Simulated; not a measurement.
# Y2Mo2O7: the cost of one run

Method: DFT PBE+U (U_eff = 4.4 eV on Mo 4d), scalar-relativistic, plane waves, PAW.

## 1. The starting structure

Symmetry: Fd-3m, No. 227, cubic system. Conventional cell: a = 10.230 Å, b = 10.230 Å, c = 10.230 Å, α = 90.00°, β = 90.00°, γ = 90.00°. Y (site symmetry -3m) has 8 O at 2.21 to 2.45 Å as nearest neighbours. Mo (site symmetry -3m) is surrounded by 6 O at 2.02 Å. O (site symmetry -43m) has 4 Y at 2.21 Å as nearest neighbours. O (site symmetry 2mm) has 2 Mo at 2.02 Å and 2 Y at 2.45 Å as nearest neighbours.

Structure file:

```cif
data_structure
_symmetry_space_group_name_H-M 'Fd-3m:1'
_symmetry_Int_Tables_number 227
_cell_length_a 10.2300
_cell_length_b 10.2300
_cell_length_c 10.2300
_cell_angle_alpha 90.000
_cell_angle_beta 90.000
_cell_angle_gamma 90.000
_cell_volume 1070.60
loop_
_atom_site_label
_atom_site_type_symbol
_atom_site_symmetry_multiplicity
_atom_site_Wyckoff_symbol
_atom_site_fract_x
_atom_site_fract_y
_atom_site_fract_z
_atom_site_occupancy
Y1 Y 16 d 0.12500 0.62500 0.12500 1
Mo1 Mo 16 c 0.12500 0.12500 0.12500 1
O1 O 8 b 0.00000 0.00000 0.50000 1
O2 O 48 f 0.46320 0.25000 0.25000 1
```

The moments start at Mo 2.00 μB.

## 2. Seeding the open shells on a coarse mesh

Contents of input.yaml:

```yaml
crystal:
  lattice:
    - [0.0, 5.115, 5.115]
    - [5.115, 0.0, 5.115]
    - [5.115, 5.115, 0.0]
  atoms:
    - { symbol: "Y", position: [0.125, 0.125, 0.125] }
    - { symbol: "Y", position: [0.625, 0.125, 0.125] }
    - { symbol: "Y", position: [0.125, 0.125, 0.625] }
    - { symbol: "Y", position: [0.125, 0.625, 0.125] }
    - { symbol: Mo, position: [0.625, 0.625, 0.625], spin: 2.0 }
    - { symbol: Mo, position: [0.125, 0.625, 0.625], spin: 2.0 }
    - { symbol: Mo, position: [0.625, 0.625, 0.125], spin: 2.0 }
    - { symbol: Mo, position: [0.625, 0.125, 0.625], spin: 2.0 }
    - { symbol: O, position: [0.0, 0.0, 0.0] }
    - { symbol: O, position: [0.25, 0.25, 0.25] }
    - { symbol: O, position: [0.5368, 0.9632, 0.9632] }
    - { symbol: O, position: [0.7132, 0.2868, 0.7132] }
    - { symbol: O, position: [0.9632, 0.5368, 0.5368] }
    - { symbol: O, position: [0.2868, 0.7132, 0.2868] }
    - { symbol: O, position: [0.9632, 0.5368, 0.9632] }
    - { symbol: O, position: [0.7132, 0.7132, 0.2868] }
    - { symbol: O, position: [0.5368, 0.9632, 0.5368] }
    - { symbol: O, position: [0.2868, 0.2868, 0.7132] }
    - { symbol: O, position: [0.7132, 0.2868, 0.2868] }
    - { symbol: O, position: [0.9632, 0.9632, 0.5368] }
    - { symbol: O, position: [0.2868, 0.7132, 0.7132] }
    - { symbol: O, position: [0.5368, 0.5368, 0.9632] }
basis:
  ecutwfc: 420
  ecutrho_ratio: 4
kpoints:
  mp_grid: { grid: [3, 3, 3] }
hamiltonian:
  xc: pbe
  hubbard: { sites: [{ species: Mo, l: d, u_eff: 4.4 }] }
scf:
  occupations: { method: gaussian, width: 0.05 }
output:
  forces: true
  stress: true
  eigenvalues: true
  populations: true
  hubbard: { sites: [{ species: Mo, l: d }] }
magnetization:
  spin_polarized: true
```

Command:

```bash
dft run input.yaml --threads 8 --pin off --max-ram 22528MiB --backend cpu --events-out ev --progress --plain --runs-dir out
```

Q: Estimate wall time and peak memory on 8 threads of Arm Neoverse N1, shared host.

About 8.2 min, with a peak of 3.4 GiB.
